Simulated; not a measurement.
# MgZn2O3: a closer look at a trial structure, part 2 of 3

Aim: for this structure of MgZn2O3, see how the gap depends on the level of theory.

unnamed code; DFT PBE, scalar-relativistic, plane waves, PAW.

## 7. The same geometry with HSE06

Contents of input.yaml:

```yaml
crystal:
  lattice:
    - [-1.5241749, 1.5241749, 6.4497934]
    - [1.5241749, -1.5241749, 6.4497934]
    - [1.5241749, 1.5241749, -6.4497934]
  atoms:
    - { symbol: Mg, position: [0.0, 0.0, 0.0] }
    - { symbol: Zn, position: [0.667352, 0.667352, 0.0] }
    - { symbol: Zn, position: [0.332648, 0.332648, 0.0] }
    - { symbol: O, position: [0.834606, 0.834606, 0.0] }
    - { symbol: O, position: [0.5, 0.5, 0.0] }
    - { symbol: O, position: [0.165394, 0.165394, 0.0] }
basis:
  ecutwfc: 420
kpoints:
  mp_grid: { grid: [10, 10, 10] }
  band_path:
    path:
      - [[0.0, 0.0, 0.0], [0.0, 0.0, 0.5], [0.25, 0.25, 0.25], [0.0, 0.5, 0.0], [0.0, 0.0, 0.0], [0.5, 0.5, -0.5], [0.26396105, 0.73603895, -0.26396105]]
      - [[-0.26396105, 0.26396105, 0.26396105], [0.0, 0.0, 0.0]]
      - [[0.0, 0.0, 0.5], [-0.0279221, 0.0279221, 0.5]]
      - [[0.5, 0.5, -0.0279221], [0.5, 0.5, -0.5]]
    npoints: 4
hamiltonian:
  xc: hse06
scf:
  occupations: { method: gaussian, width: 0.02 }
output:
  forces: true
  stress: true
  eigenvalues: true
  populations: true
  dos: { projected: true, de: 0.02 }
  bader: false
  write_density: true
  write_potential: true
  elf: true
  volumetric_format: npy
```

Command:

```
dft run input.yaml --threads 4 --pin off --max-ram 8192MiB --backend cpu --events-out ev --progress --plain --runs-dir out
```

Log:

```text
Warning: output.stress: scf.convergence.dr2_threshold = 1e-7 eV (the SCF's general default) is looser than the 6e-10 eV advised for a printed stress (1e-10 eV for each atom of the cell: 6). What an SCF threshold leaves in a stress goes as its square root, and in the free energy as the threshold itself, and one threshold admits the most on a small cell: of the crystals measured, under no hybrid functional and no lock of the moments, on runs that ended without the residual-converged pass, on stresses that held no estimate of that error, the worst erred by over 100 MPa in a component at 1e-7 eV an atom and by under 5 at 1e-10. Set scf.convergence.dr2_threshold to 6e-10 eV or tighter. The threshold is an SCF's pass mark: one that does not reach it within its budget of iterations ends unconverged, or closes short of it on a stop that the run arms, and scf.convergence.dr2_threshold's page says what that costs each kind of run
Warning: output.stress: scf.exx.energy_threshold = 1e-6 eV is looser than the 6e-8 eV advised for a stress under a hybrid functional (1e-8 eV for each atom of the cell: 6). Every SCF of the exchange loop can meet its threshold on dr2 while the loop round them stops early: no threshold on dr2 bounds what that leaves in the stress. Set scf.exx.energy_threshold to 6e-8 eV or tighter. The threshold is the loop's pass mark: a loop that does not reach it within its budget of cycles ends unconverged, and scf.exx.energy_threshold's page has the law
Warning: RAYON_NUM_THREADS=4 ignored (pool sized by the plan → 4); use --threads N
basis.fft_grid_basis auto: the FFT boxes are laid along the combinations [[1, -1, 0], [0, 1, 0], [1, 0, 1]] of the cell's own vectors, 4.311, 6.800 and 3.048 Å long. The dense box has 30×48×24 points. Along the cell's own vectors, as sized, it would have 48×48×48, 3.20 times as many. Of the 16 symmetry operations that the crystal satisfies within crystal.symmetry.tolerance (time reversal apart; of a slab, those that keep its plane) the dense box along the cell's own vectors carries 16, and the one as laid loses 14 of those. basis.fft_grid_basis: typed keeps the cell's own vectors: state it where this run's energies or levels are differenced outside the engine with another run's, or held beside a run that keeps those vectors. Those combinations have planes normal to reciprocal vector 3, as the cell's own vectors have. Each planar average written beside output.write_density, output.write_potential has a row for each plane of the box: 24. The volumetric files lie along those combinations, not along the cell's own vectors: a cube or XSF file states them, and fields.json those of NumPy files.
Engine: dft, aarch64-unknown-linux-gnu
Pseudopotentials: kind: paw
Pseudopotential: Mg, paw, valence charge 10, recommended cutoff 420 eV (normal), Mg.paw
Pseudopotential: Zn, paw, valence charge 12, recommended cutoff 420 eV (normal), Zn.paw
Pseudopotential: O, paw, valence charge 6, recommended cutoff 420 eV (normal), O.paw
Functional definition: HSE06
  parameter a = 0.25
  parameter omega = 0.11/bohr
  exchange = pbe_x - a*pbe_x_sr(omega) + a*exact_x_sr(omega)
  correlation = pbe_c
Crystal: 6 atoms, lattice volume = 59.934 Å³
Basis set: ecut = 420 eV, 1161 PW (Γ), FFT grids on a1−a2, a2, a1+a3, exchange–correlation on 60×96×48 points (8 copies of the dense FFT grid, shifted against one another)
Bands: 32, of which v1, the nominal top of the filled ones, is band 26 counted from 1 (25 counted from 0)
Symmetry: 16 space group operations
Space group: I4/mmm (ITA 139), of the structure as read, at distance tolerance 3.9e-5 Å
k-points: 102 of 1000
Non-local potential: Mg, projectors of the file, l = 0: 3, l = 1: 2, l = 2: 1
Non-local potential: Zn, projectors of the file, l = 0: 2, l = 1: 2, l = 2: 3, l = 3: 1
Non-local potential: O, projectors of the file, l = 0: 2, l = 1: 2, l = 2: 1
PAW form: soft (Blöchl's): semilocal exchange-correlation on the pseudo side does not see the compensation charge
PAW frozen core: Mg, regenerated for the run's functional, and the local potential with it (the file was generated under x = pbe(κ = 0.804, μ = 0.2195149727645171), c = pbe(β = 0.06672455060314922))
PAW frozen core: Zn, regenerated for the run's functional, and the local potential with it (the file was generated under x = pbe(κ = 0.804, μ = 0.2195149727645171), c = pbe(β = 0.06672455060314922))
PAW frozen core: O, regenerated for the run's functional, and the local potential with it (the file was generated under x = pbe(κ = 0.804, μ = 0.2195149727645171), c = pbe(β = 0.06672455060314922))
PAW one-centre angular grid: Mg, 110 points (default); XC on 96 Gauss nodes
PAW one-centre angular grid: Zn, 590 points (default); XC on 64 Gauss nodes
PAW one-centre angular grid: O, 110 points (default); XC on 96 Gauss nodes
Initial density: superposition of atomic densities (neutral atoms: chi_scale 0, normalization atom), corrected by the library's trained network
Initial wavefunctions: pseudopotential atomic-orbital guess
Functional: x = pbe(κ = 0.804, μ = 0.2195149727645171), c = pbe(β = 0.06672455060314922), warm-up for x = pbe(κ = 0.804, μ = 0.2195149727645171) + 0.25 (exact − pbe) at short range (hse, ω = 0.20786987370883472 Å⁻¹), c = pbe(β = 0.06672455060314922); HSE06 as pw.x's `hse` composes it (authors' and Libxc's form: `xc: wpbeh`)
SCF iter   1: F=—  HF=-10267.254447 eV  |F-HF|=—  |Δ(HF+E_count)|=         —  Δρ=2.74e-3  dr2=2.61e-3  ethr=1.77e-3  ⟨swp⟩=10.3  Hψ=14808  notcnv=0
preconditioner: auto → none  [insulator: Δε(μ)=1.447 eV  Ē_g=13.825 eV  σ=0.020 eV  W_gap=1.00  n_scr=20 (ndim 8)  ℏωp=31.8 eV  f_vac=0.000  D(μ)=0.00/eV (n_scr^D=0)]
SCF iter   2: F=—  HF=-10267.254016 eV  |F-HF|=—  |Δ(HF+E_count)|=   4.31e-4  Δρ=1.13e-3  dr2=4.56e-4  ethr=5.01e-6  ⟨swp⟩=5.6  Hψ=11324  notcnv=0  defer=76
iter 3 solved again at ethr=8.59e-8 eV; its pass at ethr=8.77e-7 eV (dr2=4.47e-5 eV) is discarded
SCF iter   3: F=-10267.253829 eV  HF=-10267.253782 eV  |F-HF|=4.65e-5  |Δ(HF+E_count)|=   2.34e-4  Δρ=3.19e-4  dr2=4.47e-5  ethr=8.59e-8  ⟨swp⟩=2.0  Hψ=14979  notcnv=0  defer=3
SCF 1 stopped early in 3 iterations: F = -10267.253829 eV  dr2 = 4.47e-5
Initial density: handed on by an earlier stage of this run
Initial wavefunctions: those handed on with the density
Functional: x = pbe(κ = 0.804, μ = 0.2195149727645171) + 0.25 (exact − pbe) at short range (hse, ω = 0.20786987370883472 Å⁻¹), c = pbe(β = 0.06672455060314922); HSE06 as pw.x's `hse` composes it (authors' and Libxc's form: `xc: wpbeh`)
Exchange kernel: α = 0.2500, screened, ω = 0.2079 Å⁻¹, Wigner–Seitz truncation, v(0) = 1046.9310 eV·Å³, q-mesh 10×10×10, nearest image of the exchange supercell L = 30.48 Å, pair-density grid 20×45×20, without the augmentation charges, whose exchange is taken in its separable form by FFT convolution over the k-point mesh (the finest that the files' search goes to), smooth part of the exact exchange by density-matrix convolution
Frozen-core exchange: fock
SCF iter   1: F=—  HF=-10267.226675 eV  |F-HF|=—  |Δ(HF+E_count)|=         —  Δρ=2.28e-2  dr2=1.53e-1  ethr=8.59e-7  ⟨swp⟩=7.6  Hψ=16424  notcnv=0
preconditioner: auto → none  [insulator: Δε(μ)=3.146 eV  Ē_g=16.751 eV  σ=0.020 eV  W_gap=1.00  n_scr=20 (ndim 8)  ℏωp=31.8 eV  f_vac=0.000  D(μ)=0.00/eV (n_scr^D=0)]
SCF iter   2: F=—  HF=-10267.175676 eV  |F-HF|=—  |Δ(HF+E_count)|=   5.10e-2  Δρ=4.25e-3  dr2=8.93e-3  ethr=8.59e-7  ⟨swp⟩=5.0  Hψ=12610  notcnv=0
SCF iter   3: F=—  HF=-10267.170388 eV  |F-HF|=—  |Δ(HF+E_count)|=   5.29e-3  Δρ=3.93e-3  dr2=6.97e-3  ethr=8.59e-7  ⟨swp⟩=4.0  Hψ=11634  notcnv=0
SCF iter   4: F=—  HF=-10267.170338 eV  |F-HF|=—  |Δ(HF+E_count)|=   4.99e-5  Δρ=1.97e-3  dr2=5.86e-3  ethr=8.59e-7  ⟨swp⟩=4.0  Hψ=10332  notcnv=0
SCF iter   5: F=—  HF=-10267.199989 eV  |F-HF|=—  |Δ(HF+E_count)|=   2.97e-2  Δρ=2.80e-3  dr2=3.03e-3  ethr=8.59e-7  ⟨swp⟩=4.5  Hψ=12336  notcnv=0
SCF iter   6: F=—  HF=-10267.199035 eV  |F-HF|=—  |Δ(HF+E_count)|=   9.54e-4  Δρ=5.87e-4  dr2=1.58e-4  ethr=8.59e-7  ⟨swp⟩=4.0  Hψ=9332  notcnv=0
SCF iter   7: F=—  HF=-10267.199353 eV  |F-HF|=—  |Δ(HF+E_count)|=   3.18e-4  Δρ=3.37e-4  dr2=3.19e-5  ethr=2.34e-7  ⟨swp⟩=3.7  Hψ=8081  notcnv=0  defer=4
SCF iter   8: F=-10267.199340 eV  HF=-10267.199344 eV  |F-HF|=3.73e-6  |Δ(HF+E_count)|=   9.18e-6  Δρ=6.14e-5  dr2=3.58e-6  ethr=5.68e-8  ⟨swp⟩=3.1  Hψ=7241  notcnv=0
SCF 2 stopped early in 8 iterations: F = -10267.199340 eV  dr2 = 3.58e-6
  Residual-converged pass: ⟨swp⟩=4.0  Hψ=9688  notcnv=0  max |occ|·‖R‖ = 6.6e-6 eV (tolerance 6.7e-6 eV)  dr2=3.67e-6  dr2_onsite=5.36e-7  max |Δocc| = 0.0e0
hybrid outer 1: dexx = +3.076e-2 eV, tail = 1.34e-4 eV
Exchange kernel: α = 0.2500, screened, ω = 0.2079 Å⁻¹, Wigner–Seitz truncation, v(0) = 1046.9310 eV·Å³, q-mesh 10×10×10, nearest image of the exchange supercell L = 30.48 Å, pair-density grid 20×45×20, without the augmentation charges, whose exchange is taken in its separable form by FFT convolution over the k-point mesh (the finest that the files' search goes to), smooth part of the exact exchange by density-matrix convolution
Frozen-core exchange: fock
SCF iter   1: F=—  HF=-10267.197815 eV  |F-HF|=—  |Δ(HF+E_count)|=         —  Δρ=1.67e-4  dr2=1.06e-5  ethr=1.29e-6  ⟨swp⟩=5.6  Hψ=7518  notcnv=0
preconditioner: auto → none  [insulator: Δε(μ)=3.169 eV  Ē_g=16.588 eV  σ=0.020 eV  W_gap=1.00  n_scr=20 (ndim 8)  ℏωp=31.8 eV  f_vac=0.000  D(μ)=0.00/eV (n_scr^D=0)]
SCF iter   2: F=—  HF=-10267.197815 eV  |F-HF|=—  |Δ(HF+E_count)|=   7.04e-8  Δρ=2.16e-5  dr2=3.65e-7  ethr=1.91e-8  ⟨swp⟩=4.0  Hψ=9389  notcnv=0
SCF iter   3: F=—  HF=-10267.197818 eV  |F-HF|=—  |Δ(HF+E_count)|=   2.88e-6  Δρ=2.96e-5  dr2=2.92e-7  ethr=1.77e-10  ⟨swp⟩=4.6  Hψ=12091  notcnv=0  defer=1
SCF iter   4: F=—  HF=-10267.197818 eV  |F-HF|=—  |Δ(HF+E_count)|=   1.64e-7  Δρ=4.68e-6  dr2=1.57e-8  ethr=1.77e-10  ⟨swp⟩=4.0  Hψ=9517  notcnv=0
SCF iter   5: F=—  HF=-10267.197818 eV  |F-HF|=—  |Δ(HF+E_count)|=   6.46e-8  Δρ=5.47e-6  dr2=1.02e-8  ethr=1.48e-11  ⟨swp⟩=5.0  Hψ=9251  notcnv=0  defer=40
SCF iter   6: F=-10267.197818 eV  HF=-10267.197818 eV  |F-HF|=7.28e-11  |Δ(HF+E_count)|=   5.23e-9  Δρ=4.91e-7  dr2=1.91e-10  ethr=1.48e-11  ⟨swp⟩=4.0  Hψ=8547  notcnv=0
SCF 3 converged in 6 iterations: F = -10267.197818 eV  dr2 = 1.91e-10
  Residual-converged pass: ⟨swp⟩=3.0  Hψ=6171  notcnv=0  max |occ|·‖R‖ = 7.6e-7 eV (tolerance 7.7e-7 eV)  dr2=1.92e-10  dr2_onsite=2.31e-11  max |Δocc| = 0.0e0
hybrid outer 2: dexx = +2.747e-6 eV, tail = 4.07e-8 eV, Δε = 4.61e-3 eV (about 9.99e-5 eV left of the loop's levels), ΔF = 1.94e-3 eV/Å (tail 5.93e-4)
NSCF: frozen V_eff on 40 k-points
```

Wall time 31 min (4 threads of Arm Neoverse V2, shared host).

The run hit its time limit, so its numbers aren't used.

(Continued in part 3 of 3.)
